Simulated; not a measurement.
**WS2F: a trial structure relaxed**

Aim: relax a trial structure of WS2F and see where it ends.

Program: an electronic-structure code. Level of theory: DFT PBE, scalar-relativistic, plane waves, PAW. These are calculated values, not measurements.

1 further run of the same task is left out (set aside as unsound or not needed).

### 1 The starting structure

It takes space group P3m1 (No. 156, trigonal). The conventional cell has a = 4.102 Å, b = 4.102 Å, c = 5.580 Å, α = 90.00°, β = 90.00°, γ = 120.00°. W (site symmetry 3m) has 1 F at 2.29 Å and 3 S at 2.56 Å in its first shell of neighbours. S (site symmetry 3m) has 3 W at 2.56 Å in its first shell of neighbours. S (site symmetry 3m) has 3 F at 2.41 Å and 2 S at 2.75 to 2.83 Å in its first shell of neighbours. 

Coordinates:

```xyz
4
Lattice="4.1022 0.0000 0.0000 -2.0511 3.5526 0.0000 0.0000 0.0000 5.5803" Properties=species:S:1:pos:R:3 pbc="T T T"
W     0.0000    0.0000    5.4354
S     2.0511    1.1842    4.4558
S     2.0511    1.1842    1.7079
F     0.0000    0.0000    2.1490
```

Recipe of the guess: random cell by space group and Wyckoff sites (P3m1, No. 156). Its size is a rough estimate.

### 2 Probe: one point on a coarse mesh

The input, input.yaml:

```yaml
crystal:
  lattice:
    - [4.10221047, 0.0, 0.0]
    - [-2.05110524, 3.55261848, 0.0]
    - [0.0, 0.0, 5.58027021]
  atoms:
    - { symbol: W, position: [0.0, 0.0, 0.9740402] }
    - { symbol: S, position: [0.66666667, 0.33333333, 0.79849818] }
    - { symbol: S, position: [0.66666667, 0.33333333, 0.30606431] }
    - { symbol: F, position: [0.0, 0.0, 0.38510105] }
basis:
  ecutwfc: 420
kpoints:
  mp_grid: { grid: [6, 6, 4] }
hamiltonian:
  xc: pbe
scf:
  occupations: { method: gaussian, width: 0.1 }
  lower_state_search: "off"
output:
  forces: true
  stress: true
  eigenvalues: true
```

Command:

```
> dft run input.yaml --threads 1 --pin off --max-ram 2560MiB --backend cpu --events-out ev --progress --plain --runs-dir out
```

The program printed (excerpt; [...] marks lines left out):

```text
[...]
SCF converged after 8 iterations
Free energy (F): -12993.034257 eV
[...]
E sigma→0 (E₀):  -12993.026426 eV
Entropy (-TS):   -0.015663 eV (-3.916 meV/atom)
Fermi energy:    7.134101 eV
[...]
--- Forces (eV/Å), atoms counted from 1 ---
  atom   1  W      0.00000000    -0.00000000     2.47059534
  atom   2  S      0.00000000     0.00000000     0.53520927
  atom   3  S      0.00000000    -0.00000000    -3.09933237
  atom   4  F      0.00000000     0.00000000     0.09346586
[...]
--- Stress (GPa, compression-positive) ---
      -14.845368      -0.000000       0.000000
       -0.000000     -14.845368      -0.000000
        0.000000      -0.000000     -15.546160
  P = ⅓ Tr σ = -15.0790 GPa (-150.790 kbar)
--- Band table (eV; the first three rows and the last of 24) ---
  k-point 0: bands = ["-68.0346", "-32.3218", "-32.0861", "-32.0861", "-15.6227", "-6.9618", "-4.4114", "0.9167", "2.2271", "2.2271", "2.6188", "2.7226", "2.7226", "5.9329", "5.9329", "7.2321", "7.4715", "7.4715", "8.6030", "9.4249", "9.4249"]
[...]
```

Run time: 5.5 s. Hardware: 1 thread of Intel Xeon at 2.70GHz, shared host; peak memory 0.39 GiB.

Read-out: pressure -15.1 GPa, largest force 3.10 eV/Å, gap on this mesh none (metal). A cheap, loose relaxation comes first.

### 3 Rough relaxation on the coarse mesh

input.yaml: that of step 2 with these lines changed.

```diff
@@ -23 +23,6 @@
   eigenvalues: true
+relax:
+  adjacent_minimum: "off"
+  f_tol: 0.04
+  max_steps: 70
+  cell: { stress_tol: 0.4 }
```

Command:

```
> dft run input.yaml --threads 1 --pin off --max-ram 2560MiB --backend cpu --events-out ev --progress --plain --runs-dir out
```

The program printed:

```text
Warning: RAYON_NUM_THREADS=1 ignored (pool sized by the plan → 1); use --threads N
Engine: dft, x86_64-unknown-linux-gnu
Pseudopotentials: kind: paw
Pseudopotential: W, paw, valence charge 14, recommended cutoff 420 eV (normal), W.paw
Pseudopotential: S, paw, valence charge 6, recommended cutoff 420 eV (normal), S.paw
Pseudopotential: F, paw, valence charge 7, recommended cutoff 420 eV (normal), F.paw
Functional definition: PBE
  parameter kappa = 0.804
  parameter beta = 0.06672455060314922
  exchange = pbe_x(kappa = kappa, mu = beta*pi^2/3)
  correlation = pbe_c(beta = beta)
Crystal: 4 atoms, lattice volume = 81.325 Å³
Basis set: ecut = 420 eV, 1591 PW (Γ), exchange–correlation on 60×60×80 points (8 copies of the dense FFT grid, shifted against one another)
Bands: 21, of which v1, the nominal top of the filled ones, is band 17 counted from 1 (16 counted from 0)
Symmetry: 6 space group operations
Space group: P3m1 (ITA 156), of the structure as read, at distance tolerance 4.3e-5 Å
k-points: 24 of 144 (time reversal used)
Non-local potential: W, projectors of the file, l = 0: 3, l = 1: 2, l = 2: 2, l = 3: 1
Non-local potential: S, projectors of the file, l = 0: 2, l = 1: 2, l = 2: 2
Non-local potential: F, projectors of the file, l = 0: 2, l = 1: 2, l = 2: 1
PAW form: soft (Blöchl's): semilocal exchange-correlation on the pseudo side does not see the compensation charge
PAW one-centre angular grid: W, 590 points (default); XC on 64 Gauss nodes
PAW one-centre angular grid: S, 110 points (default); XC on 64 Gauss nodes
PAW one-centre angular grid: F, 110 points (default); XC on 64 Gauss nodes
Initial density: superposition of atomic densities (neutral atoms: chi_scale 0, normalization atom), corrected by the library's trained network
Initial wavefunctions: pseudopotential atomic-orbital guess
Functional: x = pbe(κ = 0.804, μ = 0.2195149727645171), c = pbe(β = 0.06672455060314922)
SCF iter   1: F=—  HF=-12993.048757 eV  |F-HF|=—  |Δ(HF+E_count)|=         —  Δρ=9.33e-3  dr2=8.50e-2  ethr=1.77e-3  ⟨swp⟩=5.2  Hψ=2483  notcnv=0
preconditioner: auto → LDOS  [metal: Δε(μ)=0.036 eV  Ē_g=6.282 eV  σ=0.100 eV  W_gap=0.20  n_scr=22 (ndim 8)  ℏωp=19.7 eV  f_vac=0.059  D(μ)=3.02/eV (n_scr^D=22)  β→1.0]
SCF iter   2: F=—  HF=-12993.036470 eV  |F-HF|=—  |Δ(HF+E_count)|=   1.23e-2  Δρ=6.19e-3  dr2=1.99e-2  ethr=2.58e-4  ⟨swp⟩=2.1  Hψ=1009  notcnv=0
SCF iter   3: F=—  HF=-12993.035179 eV  |F-HF|=—  |Δ(HF+E_count)|=   1.29e-3  Δρ=3.01e-3  dr2=7.38e-3  ethr=6.02e-5  ⟨swp⟩=2.0  Hψ=852  notcnv=0
SCF iter   4: F=—  HF=-12993.034274 eV  |F-HF|=—  |Δ(HF+E_count)|=   9.04e-4  Δρ=9.31e-4  dr2=6.21e-4  ethr=2.24e-5  ⟨swp⟩=1.4  Hψ=551  notcnv=0
SCF iter   5: F=—  HF=-12993.034197 eV  |F-HF|=—  |Δ(HF+E_count)|=   7.70e-5  Δρ=1.81e-4  dr2=3.45e-5  ethr=1.88e-6  ⟨swp⟩=2.1  Hψ=722  notcnv=0
SCF iter   6: F=—  HF=-12993.034257 eV  |F-HF|=—  |Δ(HF+E_count)|=   5.95e-5  Δρ=4.09e-5  dr2=1.71e-6  ethr=1.05e-7  ⟨swp⟩=2.6  Hψ=739  notcnv=0
SCF iter   7: F=—  HF=-12993.034257 eV  |F-HF|=—  |Δ(HF+E_count)|=   2.08e-7  Δρ=1.44e-5  dr2=1.85e-7  ethr=5.19e-9  ⟨swp⟩=2.0  Hψ=763  notcnv=0
SCF iter   8: F=-12993.034257 eV  HF=-12993.034257 eV  |F-HF|=9.08e-9  |Δ(HF+E_count)|=   7.47e-9  Δρ=3.13e-6  dr2=6.29e-9  ethr=3.03e-10  ⟨swp⟩=4.8  Hψ=1783  notcnv=0
SCF 1 converged in 8 iterations: F = -12993.034257 eV  dr2 = 6.29e-9
relax step   1: F+E_penalty+E_count = -12993.03425703 eV  Δ(F+E_penalty+E_count) = +0.000e0 eV  max|allowed force component| = 3.099e0 eV/Å  Δτ_max = 0.0000 Å  P = -15.079 GPa  Ω = 81.325 Å³  (8 SCF iters, dr2 threshold 1.00e-7 eV, accepted)
Crystal: 4 atoms, lattice volume = 74.800 Å³
Basis set: ecut = 420 eV, 1471 PW (Γ), exchange–correlation on 60×60×80 points (8 copies of the dense FFT grid, shifted against one another)
Initial density: handed on by an earlier stage of this run
Initial wavefunctions: those handed on with the density
iter 1 solved again at ethr=1.48e-3 eV; its pass at ethr=3.10e-3 eV (dr2=4.89e-1 eV) is discarded
SCF iter   1: F=—  HF=-12994.641159 eV  |F-HF|=—  |Δ(HF+E_count)|=         —  Δρ=2.19e-2  dr2=4.95e-1  ethr=1.48e-3  ⟨swp⟩=1.0  Hψ=2845  notcnv=0
preconditioner: auto → LDOS  [metal: Δε(μ)=0.031 eV  Ē_g=6.802 eV  σ=0.100 eV  W_gap=0.17  n_scr=22 (ndim 8)  ℏωp=20.6 eV  f_vac=0.051  D(μ)=3.18/eV (n_scr^D=22)  β→1.0]
SCF iter   2: F=—  HF=-12994.583617 eV  |F-HF|=—  |Δ(HF+E_count)|=   5.75e-2  Δρ=1.15e-2  dr2=1.21e-1  ethr=1.48e-3  ⟨swp⟩=2.8  Hψ=884  notcnv=0
SCF iter   3: F=—  HF=-12994.554134 eV  |F-HF|=—  |Δ(HF+E_count)|=   2.95e-2  Δρ=2.97e-3  dr2=9.05e-3  ethr=3.66e-4  ⟨swp⟩=2.0  Hψ=1024  notcnv=0  defer=4
SCF iter   4: F=—  HF=-12994.552330 eV  |F-HF|=—  |Δ(HF+E_count)|=   1.80e-3  Δρ=7.24e-4  dr2=3.83e-4  ethr=2.74e-5  ⟨swp⟩=2.0  Hψ=716  notcnv=0  defer=4
SCF iter   5: F=—  HF=-12994.552346 eV  |F-HF|=—  |Δ(HF+E_count)|=   1.60e-5  Δρ=1.83e-4  dr2=2.85e-5  ethr=1.16e-6  ⟨swp⟩=2.1  Hψ=773  notcnv=0  defer=4
SCF iter   6: F=—  HF=-12994.552358 eV  |F-HF|=—  |Δ(HF+E_count)|=   1.14e-5  Δρ=5.62e-5  dr2=2.13e-6  ethr=8.65e-8  ⟨swp⟩=2.0  Hψ=755  notcnv=0  defer=4
SCF iter   7: F=-12994.552358 eV  HF=-12994.552358 eV  |F-HF|=8.67e-8  |Δ(HF+E_count)|=   6.70e-7  Δρ=1.45e-5  dr2=2.10e-7  ethr=1.21e-9  ⟨swp⟩=7.2  Hψ=2418  notcnv=0
SCF 2 converged in 7 iterations: F = -12994.552358 eV  dr2 = 2.10e-7
relax step   2: F+E_penalty+E_count = -12994.55235824 eV  Δ(F+E_penalty+E_count) = -1.518e0 eV  max|allowed force component| = 3.422e0 eV/Å  Δτ_max = 0.1950 Å  P = -10.394 GPa  Ω = 74.800 Å³  energy of the carried Pulay correction = +6.768e-3 eV  (7 SCF iters, dr2 threshold 4.00e-7 eV, accepted)
Crystal: 4 atoms, lattice volume = 70.714 Å³
Basis set: ecut = 420 eV, 1399 PW (Γ), exchange–correlation on 60×60×80 points (8 copies of the dense FFT grid, shifted against one another)
iter 1 solved again at ethr=1.13e-3 eV; its pass at ethr=3.10e-3 eV (dr2=3.74e-1 eV) is discarded
SCF iter   1: F=—  HF=-12995.873270 eV  |F-HF|=—  |Δ(HF+E_count)|=         —  Δρ=2.17e-2  dr2=3.77e-1  ethr=1.13e-3  ⟨swp⟩=1.0  Hψ=3283  notcnv=0
preconditioner: auto → LDOS  [metal: Δε(μ)=0.057 eV  Ē_g=7.638 eV  σ=0.100 eV  W_gap=0.31  n_scr=22 (ndim 8)  ℏωp=21.2 eV  f_vac=0.055  D(μ)=2.59/eV (n_scr^D=22)  β→1.0]
SCF iter   2: F=—  HF=-12995.826476 eV  |F-HF|=—  |Δ(HF+E_count)|=   4.68e-2  Δρ=9.71e-3  dr2=6.99e-2  ethr=1.13e-3  ⟨swp⟩=3.0  Hψ=1068  notcnv=0
SCF iter   3: F=—  HF=-12995.804314 eV  |F-HF|=—  |Δ(HF+E_count)|=   2.22e-2  Δρ=2.48e-3  dr2=4.39e-3  ethr=2.12e-4  ⟨swp⟩=2.0  Hψ=1146  notcnv=0  defer=5
SCF iter   4: F=—  HF=-12995.803379 eV  |F-HF|=—  |Δ(HF+E_count)|=   9.35e-4  Δρ=4.38e-4  dr2=2.39e-4  ethr=1.33e-5  ⟨swp⟩=2.2  Hψ=826  notcnv=0  defer=5
SCF iter   5: F=—  HF=-12995.803258 eV  |F-HF|=—  |Δ(HF+E_count)|=   1.21e-4  Δρ=1.95e-4  dr2=2.02e-5  ethr=7.23e-7  ⟨swp⟩=2.3  Hψ=760  notcnv=0  defer=5
SCF iter   6: F=—  HF=-12995.803257 eV  |F-HF|=—  |Δ(HF+E_count)|=   7.78e-7  Δρ=3.73e-5  dr2=1.18e-6  ethr=6.12e-8  ⟨swp⟩=2.0  Hψ=767  notcnv=0  defer=5
SCF iter   7: F=-12995.803258 eV  HF=-12995.803258 eV  |F-HF|=9.47e-9  |Δ(HF+E_count)|=   3.86e-7  Δρ=1.01e-5  dr2=8.08e-8  ethr=1.21e-9  ⟨swp⟩=7.6  Hψ=2387  notcnv=0
SCF 3 converged in 7 iterations: F = -12995.803258 eV  dr2 = 8.08e-8
relax step   3: F+E_penalty+E_count = -12995.80325762 eV  Δ(F+E_penalty+E_count) = -1.251e0 eV  max|allowed force component| = 1.663e0 eV/Å  Δτ_max = 0.1943 Å  P = -2.056 GPa  Ω = 70.714 Å³  energy of the carried Pulay correction = +1.130e-2 eV  (7 SCF iters, dr2 threshold 4.00e-7 eV, accepted)
[... from here on, the SCF cycles and remarks between the steps are left out ...]
relax step   4: F+E_penalty+E_count = -12995.90745902 eV  Δ(F+E_penalty+E_count) = -1.042e-1 eV  max|allowed force component| = 3.863e0 eV/Å  Δτ_max = 0.1951 Å  P = +9.209 GPa  Ω = 67.900 Å³  energy of the carried Pulay correction = +1.457e-2 eV  (8 SCF iters, dr2 threshold 4.00e-7 eV, accepted)
relax step   5: F+E_penalty+E_count = -12996.28799268 eV  Δ(F+E_penalty+E_count) = -3.805e-1 eV  max|allowed force component| = 4.055e-1 eV/Å  Δτ_max = 0.1190 Å  P = +0.755 GPa  Ω = 68.657 Å³  energy of the carried Pulay correction = +1.368e-2 eV  (6 SCF iters, dr2 threshold 4.00e-7 eV, accepted)
relax step   6: F+E_penalty+E_count = -12996.43935897 eV  Δ(F+E_penalty+E_count) = -1.514e-1 eV  max|allowed force component| = 5.422e-1 eV/Å  Δτ_max = 0.0607 Å  P = +0.467 GPa  Ω = 70.560 Å³  energy of the carried Pulay correction = +1.148e-2 eV  (6 SCF iters, dr2 threshold 4.00e-7 eV, accepted)
relax step   7: F+E_penalty+E_count = -12996.52923804 eV  Δ(F+E_penalty+E_count) = -8.988e-2 eV  max|allowed force component| = 3.842e-1 eV/Å  Δτ_max = 0.0673 Å  P = +0.821 GPa  Ω = 70.973 Å³  energy of the carried Pulay correction = +1.101e-2 eV  (7 SCF iters, dr2 threshold 4.00e-7 eV, accepted)
relax step   8: F+E_penalty+E_count = -12996.54632541 eV  Δ(F+E_penalty+E_count) = -1.709e-2 eV  max|allowed force component| = 3.971e-1 eV/Å  Δτ_max = 0.1004 Å  P = +0.838 GPa  Ω = 74.045 Å³  energy of the carried Pulay correction = +7.588e-3 eV  (6 SCF iters, dr2 threshold 4.00e-7 eV, accepted)
relax step   9: F+E_penalty+E_count = -12996.55207491 eV  Δ(F+E_penalty+E_count) = -5.750e-3 eV  max|allowed force component| = 1.747e-1 eV/Å  Δτ_max = 0.0220 Å  P = -0.868 GPa  Ω = 74.578 Å³  energy of the carried Pulay correction = +7.008e-3 eV  (6 SCF iters, dr2 threshold 4.00e-7 eV, accepted)
relax step  10: F+E_penalty+E_count = -12996.55489353 eV  Δ(F+E_penalty+E_count) = -2.819e-3 eV  max|allowed force component| = 4.324e-2 eV/Å  Δτ_max = 0.0055 Å  P = +0.170 GPa  Ω = 74.103 Å³  energy of the carried Pulay correction = +7.525e-3 eV  (5 SCF iters, dr2 threshold 4.00e-7 eV, accepted)
relax step  11: F+E_penalty+E_count = -12996.55499076 eV  Δ(F+E_penalty+E_count) = -9.723e-5 eV  max|allowed force component| = 1.060e-2 eV/Å  Δτ_max = 0.0016 Å  P = +0.010 GPa  Ω = 74.119 Å³  energy of the carried Pulay correction = +7.507e-3 eV  (5 SCF iters, dr2 threshold 1.17e-7 eV, accepted)
relax step  12: F+E_penalty+E_count = -12996.57627846 eV  Δ(F+E_penalty+E_count) = -2.129e-2 eV  max|allowed force component| = 9.000e-3 eV/Å  Δτ_max = 0.0000 Å  P = +0.364 GPa  Ω = 74.119 Å³  stress off target by 1.21e0 GPa  SCF on the basis re-selected at this cell (its energy is not comparable with the rows above)  (6 SCF iters)
relax step  13: F+E_penalty+E_count = -12996.58462039 eV  Δ(F+E_penalty+E_count) = -8.342e-3 eV  max|allowed force component| = 5.197e-2 eV/Å  Δτ_max = 0.0392 Å  P = +0.164 GPa  Ω = 75.868 Å³  energy of the carried Pulay correction = -1.660e-3 eV  (6 SCF iters, dr2 threshold 4.00e-7 eV, accepted)
relax step  14: F+E_penalty+E_count = -12996.58616815 eV  Δ(F+E_penalty+E_count) = -1.548e-3 eV  max|allowed force component| = 2.086e-2 eV/Å  Δτ_max = 0.0303 Å  P = +0.134 GPa  Ω = 77.176 Å³  energy of the carried Pulay correction = -2.878e-3 eV  (6 SCF iters, dr2 threshold 4.00e-7 eV, accepted)
relax step  15: F+E_penalty+E_count = -12996.59121240 eV  Δ(F+E_penalty+E_count) = -5.044e-3 eV  max|allowed force component| = 2.214e-2 eV/Å  Δτ_max = 0.0000 Å  P = +0.253 GPa  Ω = 77.176 Å³  stress off target by 4.29e-1 GPa  SCF on the basis re-selected at this cell (its energy is not comparable with the rows above)  (6 SCF iters)
relax step  16: F+E_penalty+E_count = -12996.59184889 eV  Δ(F+E_penalty+E_count) = -6.365e-4 eV  max|allowed force component| = 8.287e-3 eV/Å  Δτ_max = 0.0252 Å  P = +0.131 GPa  Ω = 78.425 Å³  energy of the carried Pulay correction = -1.281e-3 eV  (6 SCF iters, dr2 threshold 4.00e-7 eV, accepted)
relax step  17: F+E_penalty+E_count = -12996.59129672 eV  Δ(F+E_penalty+E_count) = +5.522e-4 eV  max|allowed force component| = 4.299e-3 eV/Å  Δτ_max = 0.0164 Å  P = +0.032 GPa  Ω = 79.292 Å³  energy of the carried Pulay correction = -2.274e-3 eV  (7 SCF iters, accepted)
Basis set: ecut = 420 eV, 1511 PW (Γ), exchange–correlation on 50×50×96 points (8 copies of the dense FFT grid, shifted against one another)
iter 1 solved again at ethr=4.39e-7 eV; its pass at ethr=3.10e-3 eV (dr2=1.45e-4 eV) is discarded
SCF iter   1: F=—  HF=-12996.593443 eV  |F-HF|=—  |Δ(HF+E_count)|=         —  Δρ=2.16e-4  dr2=4.21e-6  ethr=4.39e-7  ⟨swp⟩=3.0  Hψ=4062  notcnv=0
preconditioner: auto → LDOS  [insulator: Δε(μ)=0.584 eV  Ē_g=7.843 eV  σ=0.100 eV  W_gap=0.72  n_scr=22 (ndim 8)  ℏωp=20.0 eV  f_vac=0.170  D(μ)=1.16/eV (n_scr^D=2)  ε∞_Penn≈7.5  β→1.0]
SCF iter   2: F=—  HF=-12996.593903 eV  |F-HF|=—  |Δ(HF+E_count)|=   4.60e-4  Δρ=7.65e-5  dr2=2.30e-6  ethr=1.28e-8  ⟨swp⟩=2.2  Hψ=810  notcnv=0
SCF iter   3: F=—  HF=-12996.593903 eV  |F-HF|=—  |Δ(HF+E_count)|=   4.04e-7  Δρ=1.40e-5  dr2=7.43e-8  ethr=6.98e-9  ⟨swp⟩=2.0  Hψ=773  notcnv=0
SCF iter   4: F=—  HF=-12996.593904 eV  |F-HF|=—  |Δ(HF+E_count)|=   4.47e-7  Δρ=2.57e-6  dr2=6.18e-9  ethr=2.25e-10  ⟨swp⟩=2.0  Hψ=804  notcnv=0
SCF iter   5: F=-12996.593904 eV  HF=-12996.593904 eV  |F-HF|=5.58e-10  |Δ(HF+E_count)|=   8.33e-9  Δρ=5.28e-7  dr2=1.89e-10  ethr=7.76e-12  ⟨swp⟩=6.3  Hψ=2311  notcnv=0
SCF 18 converged in 5 iterations: F = -12996.593904 eV  dr2 = 1.89e-10
relax step  18: F+E_penalty+E_count = -12996.59390355 eV  Δ(F+E_penalty+E_count) = -2.607e-3 eV  max|allowed force component| = 5.049e-3 eV/Å  Δτ_max = 0.0000 Å  P = +0.056 GPa  Ω = 79.292 Å³  stress off target by 1.21e-1 GPa  SCF on the basis re-selected at this cell (its energy is not comparable with the rows above)  (5 SCF iters)
basis re-selected at this cell: Δ(F+E_penalty+E_count) = -2.607e-3 eV, ΔP = +0.023 GPa vs the last step (what re-selecting the basis moved, of the pressure what is left beyond the Pulay correction that the steps carried, after the strain that the cell walked since its last selection, with what the two solves' SCF thresholds leave and, on support functions, any second-order correction that the steps lacked; it is no measure of the basis error at this ecutwfc). The dense FFT grid was sized anew with the basis: this SCF ran on 25×25×48 points, the steps before it on 25×25×45, so part of this shift can come from that change (see relax.cell in the input reference). This SCF's stress stands 1.21e-1 GPa from its target on what of the cell is left free (relax.cell.stress_tol is 4.00e-1 GPa) and its largest allowed force component is 5.05e-3 eV/Å (relax.f_tol is 4.00e-2 eV/Å): within both
SCF converged after 5 iterations
Free energy (F): -12996.593904 eV
Harris-Foulkes:  -12996.593904 eV  (|F-HF|=5.58e-10)
Internal energy: -12996.588124 eV  (E = F + TS)
E sigma→0 (E₀):  -12996.591014 eV
Entropy (-TS):   -0.005780 eV (-1.445 meV/atom)
Fermi energy:    7.646665 eV
--- Per-component energies (eV) ---
  E_band       = -326.693332
  E_kinetic    = 866.784796
  E_local      = -2946.034251  (includes V_loc(G=0)·N_el)
  E_nonlocal   = 132.187911
  E_hartree    = 1166.852684
  E_xc         = -538.636861
  E_vxc        = -512.907621  (∫ρ·V_xc dr)
  E_paw        = -9963.018748  (= ΣΔE_a)
  E_vpaw       = -200.431475  (= ΣTr[D̂ρ^β])
  E_aug_tail   = 0.001983  (compensation charges beyond the density's cutoff)
  E_ewald      = -1714.725637
  E_smearing   = -0.005780  (= −TS)
  E_closure    = -0.000000  (closes the sum)
  Σ components = -12996.593904   (vs F -12996.593904, Δ=0.00e0)
--- Forces (eV/Å), atoms counted from 1 ---
  atom   1  W     -0.00000000     0.00000000    -0.00396482
  atom   2  S     -0.00000000     0.00000000    -0.00105329
  atom   3  S     -0.00000000    -0.00000000    -0.00002028
  atom   4  F     -0.00000000     0.00000000     0.00505246
  max |Σ_I F_I| component: 1.41e-5 eV/Å
--- Stress (GPa, compression-positive) ---
        0.023122       0.000000      -0.000000
        0.000000       0.023122       0.000000
        0.000000       0.000000       0.120620
  P = ⅓ Tr σ = 0.0556 GPa (0.556 kbar)
--- Band table (eV; the first three rows and the last of 24) ---
  k-point 0: bands = ["-67.8280", "-32.1855", "-31.9791", "-31.9791", "-16.3758", "-7.8286", "-5.3171", "1.0510", "1.2290", "1.2290", "2.1870", "2.7791", "2.7791", "4.8958", "4.8958", "6.7906", "8.3948", "8.3948", "9.2283", "9.7951", "10.1504"]
  k-point 1: bands = ["-67.8280", "-32.1855", "-31.9791", "-31.9791", "-16.3755", "-7.8304", "-5.3202", "0.9577", "1.2294", "1.2294", "2.4161", "2.7744", "2.7744", "4.9064", "4.9064", "6.4732", "8.3822", "8.3822", "9.2653", "9.8456", "10.1545"]
  k-point 2: bands = ["-67.8280", "-32.1855", "-31.9791", "-31.9791", "-16.3752", "-7.8321", "-5.3232", "0.8842", "1.2299", "1.2299", "2.6452", "2.7697", "2.7697", "4.9170", "4.9170", "6.1547", "8.3698", "8.3698", "9.3022", "9.8893", "10.1583"]
  k-point 23: bands = ["-67.8256", "-32.1710", "-32.0460", "-32.0282", "-16.2505", "-6.9965", "-5.3065", "-0.0051", "0.4292", "1.4809", "2.5353", "2.8250", "4.0821", "4.1045", "4.4678", "5.7921", "6.0613", "8.9683", "9.2168", "10.2420", "10.2969"]
--- Relaxed structure (15 steps of the walk, 15 accepted, 3 SCFs on fresh bases) ---
  F+E_penalty+E_count = -12996.59390355 eV   max|allowed force component| = 5.049e-3 eV/Å   (the final SCF, on the basis selected at the relaxed cell)
  cell:  # Å, volume = 79.2925 Å³
    - [3.654050283225199, 2.5713779630944954e-9, -2.5553341980805437e-26]
    - [-1.8270251438394784, 3.1645003706930566, 1.2776684798015797e-26]
    - [-3.4760413070312264e-26, 2.4888594735595104e-32, 6.857287722664824]
  atoms:
    - { symbol: W, position: [-9.251858613328667e-18, -1.8503717008154222e-17, 1.0566636651167642] }
    - { symbol: S, position: [0.6666666666666667, 0.33333333333333337, 0.8311681216839902] }
    - { symbol: S, position: [0.6666666666666667, 0.33333333333333337, 0.21418330397964228] }
    - { symbol: F, position: [-9.251858605815889e-18, -1.8503717008154225e-17, 0.3616886492196033] }
```

Run time: 1.7 min. Hardware: 1 thread of Intel Xeon at 2.70GHz, shared host; peak memory 0.42 GiB.

Relaxation path:

| step | energy from step 1 (eV/cell) | largest force component (eV/Å) | pressure (GPa) | volume (Å³) |
| --- | --- | --- | --- | --- |
| 1 | 0.0000 | 3.0993 | -15.08 | 81.32 |
| 2 | -1.5181 | 3.4221 | -10.39 | 74.80 |
| 3 | -2.7690 | 1.6632 | -2.06 | 70.71 |
| 4 | -2.8732 | 3.8626 | 9.21 | 67.90 |
| 5 | -3.2537 | 0.4055 | 0.75 | 68.66 |
| 6 | -3.4051 | 0.5422 | 0.47 | 70.56 |
| 7 | -3.4950 | 0.3842 | 0.82 | 70.97 |
| 8 | -3.5121 | 0.3971 | 0.84 | 74.04 |
| 9 | -3.5178 | 0.1747 | -0.87 | 74.58 |
| 10 | -3.5206 | 0.0432 | 0.17 | 74.10 |
| 11 | -3.5207 | 0.0106 | 0.01 | 74.12 |
| 12 | -3.5420 | 0.0090 | 0.36 | 74.12 |
| 13 | -3.5504 | 0.0520 | 0.16 | 75.87 |
| 14 | -3.5519 | 0.0209 | 0.13 | 77.18 |
| 15 | -3.5570 | 0.0221 | 0.25 | 77.18 |
| 16 | -3.5576 | 0.0083 | 0.13 | 78.42 |
| 17 | -3.5570 | 0.0043 | 0.03 | 79.29 |
| 18 | -3.5596 | 0.0050 | 0.06 | 79.29 |

Step 1 is the start. Steps 12, 15, 18 each repeat the geometry before them on a plane-wave basis chosen anew, so the energy can jump there without any move.

|  | before | after | change |
| --- | --- | --- | --- |
| a (Å) | 4.102 | 3.654 | -10.9 % |
| b (Å) | 4.102 | 3.654 | -10.9 % |
| c (Å) | 5.580 | 6.857 | +22.9 % |
| volume (Å³/atom) | 20.33 | 19.82 | -2.5 % |
| shortest distance (Å) | 2.294 | 2.092 | -8.8 % |
| space group (0.01 Å) | P3m1 | P3m1 | same |

Forces and stress were held to the start's 6 operations: a distortion of lower symmetry was not tested.

(Part 1 of 2 ends here.)
